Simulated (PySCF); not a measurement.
# C₄H₆O₂Se: a tour of settings, part 2 of 2

PySCF 2.14.0. Atoms count from 0. The steps go on from the part before.

## 5. Spin-spin couplings: HCTH407/cc-pVDZ in cyclohexane

The job: settings as JSON, then the geometry in Å.

```
{"job": {"kind": "j", "xc": "HCTH407", "basis": "cc-pVDZ", "solvent": "cyclohexane", "scf": {"level_shift": 0.3}}, "charge": 0, "multiplicity": 1}
C     -0.504111    -1.342261     0.358462
C     -0.569948    -0.046298     0.053651
Se     0.872905     1.134466    -0.302697
C      2.364984    -0.112833    -0.131765
C     -1.875123     0.641048    -0.040031
O     -2.952532     0.133194     0.119000
O     -1.711345     1.938549    -0.334603
H     -1.416121    -1.887635     0.536994
H      0.422117    -1.882095     0.439468
H      3.273304     0.451604    -0.323025
H      2.390832    -0.518372     0.876083
H      2.263766    -0.905343    -0.868831
H     -2.563117     2.396463    -0.400434
```

With the program's defaults for keys left out, this is: HCTH407/cc-pVDZ indirect spin-spin coupling, non-relativistic, IEF-PCM cyclohexane.

Log:

```text
final grid: 112560 points
cycle   1  E = -2709.0412655346  dE =  1.698e-01  |g| = 1.051e+00  |ddm| = 6.874e+00
cycle   2  E = -2708.9485056961  dE =  9.276e-02  |g| = 1.366e+00  |ddm| = 3.132e+00
cycle   3  E = -2709.2452872860  dE = -2.968e-01  |g| = 3.962e-01  |ddm| = 1.248e+00
cycle   4  E = -2709.2735264383  dE = -2.824e-02  |g| = 1.253e-01  |ddm| = 4.365e-01
cycle   5  E = -2709.2770830233  dE = -3.557e-03  |g| = 2.000e-02  |ddm| = 1.659e-01
cycle   6  E = -2709.2772344071  dE = -1.514e-04  |g| = 9.920e-03  |ddm| = 4.658e-02
cycle   7  E = -2709.2772628327  dE = -2.843e-05  |g| = 4.929e-03  |ddm| = 1.931e-02
cycle   8  E = -2709.2772688786  dE = -6.046e-06  |g| = 1.360e-03  |ddm| = 9.049e-03
cycle   9  E = -2709.2772697076  dE = -8.290e-07  |g| = 4.701e-04  |ddm| = 3.382e-03
cycle  10  E = -2709.2772699208  dE = -2.132e-07  |g| = 2.378e-04  |ddm| = 1.597e-03
cycle  11  E = -2709.2772699948  dE = -7.407e-08  |g| = 1.563e-04  |ddm| = 8.594e-04
cycle  12  E = -2709.2772700255  dE = -3.065e-08  |g| = 1.051e-04  |ddm| = 4.978e-04
cycle  13  E = -2709.2772700384  dE = -1.291e-08  |g| = 6.444e-05  |ddm| = 3.226e-04
cycle  14  E = -2709.2772700442  dE = -5.764e-09  |g| = 4.143e-05  |ddm| = 2.023e-04
cycle  15  E = -2709.2772700465  dE = -2.349e-09  |g| = 3.448e-05  |ddm| = 1.380e-04
cycle  16  E = -2709.2772700477  dE = -1.214e-09  |g| = 2.474e-05  |ddm| = 8.965e-05
cycle  17  E = -2709.2772700483  dE = -5.593e-10  |g| = 1.654e-05  |ddm| = 6.242e-05
level shift removed, Fock matrix diagonalised once more
converged SCF energy = -2709.2772700483

Indirect spin-spin couplings (Hz)
  i      j    bonds     total        FC       PSO       DSO        SD
  0 C    1 C    1     86.749    94.016    -7.580     0.313         -
  0 C    3 C    3      2.335     2.417    -0.125     0.043         -
  0 C    4 C    2     -1.895    -2.143     0.190     0.058         -
  0 C    5 O    3     -1.733    -1.719    -0.011    -0.003         -
  0 C    6 O    3     -2.216    -1.740    -0.521     0.045         -
  0 C    7 H    1    153.468   152.657    -0.030     0.841         -
  0 C    8 H    1    153.561   152.659     0.026     0.876         -
  0 C   10 H    4      1.026     0.946    -0.176     0.255         -
  0 C   11 H    4      1.011     0.930    -0.173     0.253         -
  0 C   12 H    4      0.981     1.114     0.373    -0.507         -
  1 C    3 C    2     -1.664    -1.492    -0.169    -0.003         -
  1 C    4 C    1     89.343    90.783    -1.914     0.473         -
  1 C    5 O    2     -1.984    -1.935    -0.047    -0.003         -
  1 C    6 O    2    -23.153   -23.327     0.229    -0.055         -
  1 C    7 H    2      1.161     2.563    -1.319    -0.083         -
  1 C    8 H    2     -2.442    -1.169    -1.185    -0.088         -
  1 C    9 H    3      5.296     5.786     0.083    -0.573         -
  1 C   10 H    3      0.296     0.339    -0.180     0.137         -
  1 C   11 H    3      0.351     0.382    -0.175     0.145         -
  1 C   12 H    3      7.290     7.480     0.394    -0.585         -
  3 C    4 C    3      1.096     1.144     0.045    -0.093         -
  3 C    5 O    4     -0.281    -0.188    -0.140     0.046         -
  3 C    6 O    4     -2.173    -2.290     0.039     0.077         -
  3 C    7 H    4      0.790     0.879     0.148    -0.237         -
  3 C    8 H    4      0.865     0.558    -0.199     0.505         -
  3 C    9 H    1    129.293   127.677     0.607     1.009         -
  3 C   10 H    1    130.698   129.131     0.532     1.035         -
  3 C   11 H    1    130.801   129.234     0.531     1.036         -
  4 C    5 O    1      6.624    -3.965    10.733    -0.144         -
  4 C    6 O    1     12.485     7.280     5.401    -0.196         -
  4 C    7 H    3      4.841     4.820    -0.236     0.258         -
  4 C    8 H    3      7.991     8.083     0.199    -0.291         -
  4 C   10 H    4     -0.357    -0.219     0.064    -0.203         -
  4 C   11 H    4     -0.354    -0.220     0.060    -0.194         -
  4 C   12 H    2     -2.577    -1.248    -0.943    -0.387         -
  5 O    7 H    4      0.282     0.347     0.113    -0.178         -
  5 O    8 H    4      0.466     0.553    -0.272     0.185         -
  5 O   12 H    3      2.139    -0.047     2.171     0.014         -
  6 O    8 H    4     -1.180    -1.149    -0.239     0.208         -
  6 O    9 H    5      0.501     0.316    -0.055     0.241         -
  6 O   12 H    1    -80.775   -71.862    -8.381    -0.532         -
  7 H    8 H    2     -3.620    -3.208     2.552    -2.965         -
  7 H    9 H    5     -0.722    -0.069     0.867    -1.520         -
  7 H   10 H    5     -0.545    -0.425     0.512    -0.632         -
  7 H   11 H    5     -0.545    -0.427     0.505    -0.623         -
  7 H   12 H    5     -0.399     0.068     1.057    -1.524         -
  8 H    9 H    5     -0.478    -0.306     0.609    -0.781         -
  8 H   10 H    5      0.421    -0.795    -1.365     2.581         -
  8 H   11 H    5      0.428    -0.757    -1.297     2.482         -
  9 H   10 H    2     -8.445    -8.837     2.273    -1.881         -
  9 H   11 H    2     -8.447    -8.840     2.271    -1.878         -
  9 H   12 H    6     -1.071    -0.073     0.767    -1.765         -
 10 H   11 H    2     -5.742    -6.096     2.253    -1.899         -
 10 H   12 H    6     -0.948    -0.052     0.810    -1.706         -
 11 H   12 H    6     -0.935    -0.049     0.803    -1.690         -
```

Run time: 20 s. Hardware: 1 thread of Arm Neoverse V1, shared host; peak memory 0.72 GiB.

The basis is not made for couplings: without tight functions at the nuclei these values are rough.

In short: J(C0,H8) 153.6 Hz, J(C0,H7) 153.5 Hz, J(C3,H9) 130.3 Hz (means over like pairs).

## 6. Side by side: spin-spin couplings

Couplings (Hz), each a mean over the pairs like the one named, with basis size and wall time:

| run | C0–H7 | C0–H8 | C0–C1 | C3–H9 | C1–C4 | O6–H12 | C1–O6 | functions | time |
| --- | --- | --- | --- | --- | --- | --- | --- | --- | --- |
| B97-D/def2-SVPD | 200.5 | 193.2 | 182.1 | 165.7 | 160.4 | -99.0 | -41.7 | 215 | 44 s |
| HCTH407/cc-pVDZ in cyclohexane | 153.5 | 153.6 | 86.7 | 130.3 | 89.3 | -80.8 | -23.2 | 141 | 20 s |

## 7. Results

What follows sums up all 2 parts.

| quantity | value |
| --- | --- |
| ¹³C shifts against TMS (PBE0/pcSseg-1) | 167.0, 150.1, 129.7, 14.6 ppm |
| ¹H shifts against TMS (PBE0/pcSseg-1, means over atoms taken as alike) | 7.06, 6.00, 5.61, 1.98 ppm |
| ⁷⁷Se shifts against Me2Se (PBE0/pcSseg-1) | 223 ppm |
| ¹⁷O shifts against H2O (PBE0/pcSseg-1) | 404.7, 206.2 ppm |
| surface potential, least and greatest | -1.53 V and 2.35 V |
| largest coupling of the table (B97-D/def2-SVPD) | ¹J(C,H) C0–H7, 200.5 Hz |
| range of J(C0,H7), mean over like pairs | 153.5 to 200.5 Hz |
| property runs in this session | 4, of which 0 failed and 1 gave unsound results |

**Reading.** Single values in the summary come from the first run of each kind that ended normally (PBE0/pcSseg-1; B97-D/def2-SVPD), which need not be the best level. The most deshielded carbon is C4 (carboxylic acid carbon), at 167.0 ppm: it is a carbonyl in resonance with an O or N lone pair, the region of acids, esters and amides. At PBE0/pcSseg-1: Shielding is most anisotropic at Se2 (span 878 ppm, paramagnetic term -1461 ppm). By nearest atom (PBE0/pcSseg-1), the HOMO sits on Se2 67 %; C0 15 % and the LUMO on C0, C4 about 22 % each; C1 17 %. Of the pairs tabulated at B97-D/def2-SVPD, C0–H7 couples most strongly (200.5 Hz; Fermi contact 199.6 Hz). Couplings across rotatable bonds belong to this one conformer; where others are populated, the observed values are averages. The acid proton is that of the lone molecule; in solution hydrogen bonds move it to about 10 to 13 ppm. The coupling C0–H7, as a mean over pairs of its kind, runs from 153.5 Hz (HCTH407/cc-pVDZ in cyclohexane) to 200.5 Hz (B97-D/def2-SVPD). Spin-orbit coupling is left out, which matters for shieldings and couplings at and beside the heavy atoms. Couplings from bases without tight functions are rough.
